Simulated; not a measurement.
# Ag3Sb: a single-point run

The task is a single-point run on Ag3Sb. The structure is shown as the input types it.

Method: density functional or hybrid calculation with the settings of its input, plane waves (as first typed).

1 further run of the same task is left out (it didn't finish).

## (1) The structure to begin with

Symmetry: Pmm2, No. 25, orthorhombic system. Conventional cell: a = 3.301 Å, b = 4.644 Å, c = 5.165 Å, α = 90.00°, β = 90.00°, γ = 90.00°. Around Ag (site symmetry mm2) lie 8 Ag at 2.89 to 3.30 Å and 4 Sb at 3.02 to 3.11 Å. Around Ag (site symmetry mm2) lie 10 Ag at 2.94 to 3.30 Å and 2 Sb at 2.95 Å. Ag (site symmetry mm2) is surrounded by 8 Ag at 2.89 to 3.30 Å and 4 Sb at 2.99 Å. Sb (site symmetry mm2) is surrounded by 10 Ag at 2.95 to 3.11 Å and 2 Sb at 3.30 Å.

The input asks for a charge of +0.1 e on the cell.

As a file:

```cif
data_structure
_symmetry_space_group_name_H-M 'P 1'
_symmetry_Int_Tables_number 1
_cell_length_a 3.3014
_cell_length_b 4.6438
_cell_length_c 5.1653
_cell_angle_alpha 90.000
_cell_angle_beta 90.000
_cell_angle_gamma 90.000
_cell_volume 79.19
loop_
_atom_site_label
_atom_site_type_symbol
_atom_site_fract_x
_atom_site_fract_y
_atom_site_fract_z
_atom_site_occupancy
Ag1 Ag 0.50000 0.00000 0.49370 1
Ag2 Ag 0.00000 0.50000 0.35599 1
Ag3 Ag 0.50000 0.50000 0.82696 1
Sb1 Sb 0.00000 0.00000 0.00334 1
```

## (2) The run

File input.yaml:

```yaml
crystal:
  lattice:
    - [3.3014045703, 0.0, 0.0]
    - [0.0, 4.643800134, 0.0]
    - [0.0, 0.0, 5.1653165595]
  atoms:
    - { symbol: Ag, position: [0.5, 0.0, 0.4937044974] }
    - { symbol: Ag, position: [0.0, 0.5, 0.3559936319] }
    - { symbol: Ag, position: [0.5, 0.5, 0.8269585481] }
    - { symbol: Sb, position: [0.0, 0.0, 0.0033433225] }
kpoints:
  mp_grid: { grid: [6, 4, 4] }
hamiltonian:
  xc: pbe
scf:
  occupations: { method: fermi_dirac, width: 0.02 }
  n_extra_bands: 5
  max_iter: 64
output:
  forces: true
  stress: true
  eigenvalues: true
total_charge: 0.1
```

Run with:

```console
$ dft run input.yaml --threads 4 --pin off --max-ram 3686MiB --backend cpu --events-out ev --progress --plain --runs-dir out
```

Q: Will this input give a usable result? If not, why, and what should change?

This run ends as converged. Convergence says nothing about whether the input makes sense.

The suspect setting: total_charge is 0.1. The typed charge changes the electron count, so this is no longer the system that was meant.

Run again and compare: delete total_charge (the default then holds).

Of two timed runs behind this (inputs of 4 atoms), the shorter took 2.2 s of wall time and the longer 2.3 s, on 4 threads (processor not recorded). Among them: PBE single point, 2.3 s. The program was a development build.
